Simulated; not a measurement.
**In2GaN: one candidate of a structure search**

The task: take a trial cell of In2GaN to zero force and stress.

Program: an electronic-structure code. Level of theory: DFT PBE, scalar-relativistic, plane waves, PAW. These are calculated values, not measurements.

2 further runs of the same task are left out: 1 that didn't finish, 1 set aside as unsound or not needed.

## (1) The system as given

The structure is tetragonal, space group P4/mmm (No. 123). The conventional cell has a = 3.749 Å, b = 3.749 Å, c = 5.302 Å, α = 90.00°, β = 90.00°, γ = 90.00°. In (site symmetry 4/mmm) has 4 N at 2.65 Å and 2 Ga at 2.65 Å as nearest neighbours. Around In (site symmetry 4/mmm) lie 4 Ga at 2.65 Å and 2 N at 2.65 Å. Ga (site symmetry 4/mmm) has 6 In at 2.65 Å as nearest neighbours. N (site symmetry 4/mmm) has 6 In at 2.65 Å as nearest neighbours.

Coordinates:

```
CELL_PARAMETERS angstrom
3.74898 0.00000 0.00000
0.00000 3.74898 0.00000
0.00000 0.00000 5.30187
ATOMIC_POSITIONS crystal
In 0.00000 0.00000 0.00000
In 0.50000 0.50000 0.50000
Ga 0.00000 0.00000 0.50000
N 0.50000 0.50000 0.00000
```

A structure generator made this guess: species swapped into a database cell of AgSbTe2 (P4/mmm, No. 123), with N on the Ag sites, Ga on the Sb sites and In on the Te sites. Its size is a rough estimate.

## (2) The guess as it stands, on a coarse mesh

The input, input.yaml:

```yaml
crystal:
  lattice:
    - [3.74898114, 0.0, 0.0]
    - [0.0, 3.74898114, 0.0]
    - [0.0, 0.0, 5.30186558]
  atoms:
    - { symbol: In, position: [0.0, 0.0, 0.0] }
    - { symbol: In, position: [0.5, 0.5, 0.5] }
    - { symbol: Ga, position: [0.0, 0.0, 0.5] }
    - { symbol: "N", position: [0.5, 0.5, 0.0] }
basis:
  ecutwfc: 420
kpoints:
  mp_grid: { grid: [4, 4, 4] }
hamiltonian:
  xc: pbe
scf:
  occupations: { method: gaussian, width: 0.1 }
  lower_state_search: "off"
output:
  forces: true
  stress: true
  eigenvalues: true
```

Run with:

```console
$ dft run input.yaml --threads 1 --pin off --max-ram 2560MiB --backend cpu --events-out ev --progress --plain --runs-dir out
```

Log, shortened:

```text
Warning: RAYON_NUM_THREADS=1 ignored (pool sized by the plan → 1); use --threads N
[...]
Pseudopotentials: kind: paw
Pseudopotential: In, paw, valence charge 13, recommended cutoff 420 eV (normal), In.paw
Pseudopotential: Ga, paw, valence charge 13, recommended cutoff 420 eV (normal), Ga.paw
Pseudopotential: N, paw, valence charge 5, recommended cutoff 420 eV (normal), N.paw
Functional definition: PBE
[...]
Crystal: 4 atoms, lattice volume = 74.517 Å³
Basis set: ecut = 420 eV, 1465 PW (Γ), exchange–correlation on 54×54×72 points (8 copies of the dense FFT grid, shifted against one another)
Bands: 27, of which v1, the nominal top of the filled ones, is band 22 counted from 1 (21 counted from 0)
Symmetry: 16 space group operations
Space group: P4/mmm (ITA 123), of the structure as read, at distance tolerance 4.2e-5 Å
k-points: 18 of 64
[...]
SCF iter   1: F=—  HF=-15359.960861 eV  |F-HF|=—  |Δ(HF+E_count)|=         —  Δρ=7.97e-3  dr2=1.25e-1  ethr=1.77e-3  ⟨swp⟩=6.0  Hψ=2119  notcnv=0
[...]
SCF iter   8: F=-15359.942458 eV  HF=-15359.942458 eV  |F-HF|=4.14e-8  |Δ(HF+E_count)|=   2.59e-8  Δρ=6.25e-6  dr2=5.33e-8  ethr=2.27e-10  ⟨swp⟩=7.4  Hψ=2297  notcnv=0
[...]
SCF converged after 8 iterations
Free energy (F): -15359.942458 eV
[...]
E sigma→0 (E₀):  -15359.935927 eV
Entropy (-TS):   -0.013061 eV (-3.265 meV/atom)
Fermi energy:    10.057115 eV
[...]
--- Forces (eV/Å), atoms counted from 1 ---
  atom   1  In     0.00000000    -0.00000000     0.00000000
  atom   2  In     0.00000000     0.00000000     0.00000000
  atom   3  Ga    -0.00000000     0.00000000     0.00000000
  atom   4  N      0.00000000     0.00000000     0.00000000
[...]
--- Stress (GPa, compression-positive) ---
        0.600969       0.000000       0.000000
        0.000000       0.600969       0.000000
        0.000000       0.000000       0.997356
  P = ⅓ Tr σ = 0.7331 GPa (7.331 kbar)
--- Band table (eV; the first three rows and the last of 18) ---
  k-point 0: bands = ["-5.3664", "-5.1899", "-5.1327", "-4.9168", "-4.9168", "-4.7086", "-4.2463", "-4.2403", "-4.2403", "-4.1493", "-4.0814", "-4.0814", "-4.0209", "-3.9781", "-3.9620", "-3.0190", "1.4457", "5.6991", "7.8297", "8.2292", "8.2292", "10.4562", "11.2519", "11.2519", [...]
[...]
```

Wall time 2.2 s (1 thread of Arm Neoverse V2, shared host); peak memory 0.34 GiB.

Read-out: pressure 0.7 GPa, largest force 0.00 eV/Å, gap on this mesh none (metal). The coarse relaxation is skipped.

## (3) Spin check on a coarse mesh

input.yaml: that of step 2 with these lines changed.

```diff
@@ -9,3 +9,3 @@
     - { symbol: Ga, position: [0.0, 0.0, 0.5] }
-    - { symbol: "N", position: [0.5, 0.5, 0.0] }
+    - { symbol: "N", position: [0.5, 0.5, 0.0], spin: 1.0 }
 basis:
@@ -23 +23,4 @@
   eigenvalues: true
+  populations: true
+magnetization:
+  spin_polarized: true
```

Run with:

```console
$ dft run input.yaml --threads 1 --pin off --max-ram 2560MiB --backend cpu --events-out ev --progress --plain --runs-dir out
```

Log, shortened:

```text
[...]
SCF converged after 26 iterations
Magnetization: 0.0000 μB (22.0000 up, 22.0000 down)
Absolute magnetization: 0.0000 μB (∫|ρ↑−ρ↓|, with the PAW one-centre terms)
Spin contamination: 0.0000 ħ² per cell (⟨S²⟩ above its minimum at these occupations)
Per-site moments (μB) at R_I (Å): [(3.581639500201925e-7, 1.0935086194867203), (3.5309138875315715e-8, 1.0935086194867203), (1.0992615610683714e-6, 1.0935086194867203), (2.076057213778977e-5, 1.0935086194867203)]
Free energy (F): -15359.942458 eV
[...]
E sigma→0 (E₀):  -15359.935926 eV
Entropy (-TS):   -0.013064 eV (-3.266 meV/atom)
Fermi energy:    10.057080 eV
[...]
--- Forces (eV/Å), atoms counted from 1 ---
  atom   1  In    -0.00000000     0.00000000     0.00000000
  atom   2  In     0.00000000     0.00000000     0.00000000
  atom   3  Ga    -0.00000000     0.00000000     0.00000000
  atom   4  N      0.00000000     0.00000000     0.00000000
[...]
--- Stress (GPa, compression-positive) ---
        0.600934       0.000000       0.000000
        0.000000       0.600934       0.000000
        0.000000       0.000000       0.997211
  P = ⅓ Tr σ = 0.7330 GPa (7.330 kbar)
--- Band table (eV; the first three rows and the last of 36) ---
  k-point 0 ↑: bands = ["-5.3664", "-5.1900", "-5.1327", "-4.9169", "-4.9169", "-4.7085", "-4.2462", "-4.2402", "-4.2402", "-4.1495", "-4.0815", "-4.0815", "-4.0210", "-3.9781", "-3.9620", "-3.0190", "1.4458", "5.6991", "7.8296", "8.2291", "8.2291", "10.4561", "11.2519", "11.2519", [...]
--- Löwdin populations: 4 sites ---
  site symbol       q [e]    m [muB]
     0     In     12.3810    -0.0000
     1     In     12.4578    -0.0000
     2     Ga     13.4282     0.0000
     3      N      5.6519     0.0000
  spilling = 0.001844 (of n_electrons = 44.000000)
```

Run time: 10 s. Hardware: 1 thread of Arm Neoverse V2, shared host; peak memory 0.37 GiB.

Site by site:

```
atom  Löwdin electrons
 In1             12.38
 In2             12.46
 Ga3             13.43
  N4              5.65
```

The same cell is solved with trial moments on N. The largest site moment that stays is 0.00 μB and the cell's total 0.00 μB. The workflow keeps spin only above 0.25 μB on a site, so the next run goes without spin.

[end of part 1 of 2]
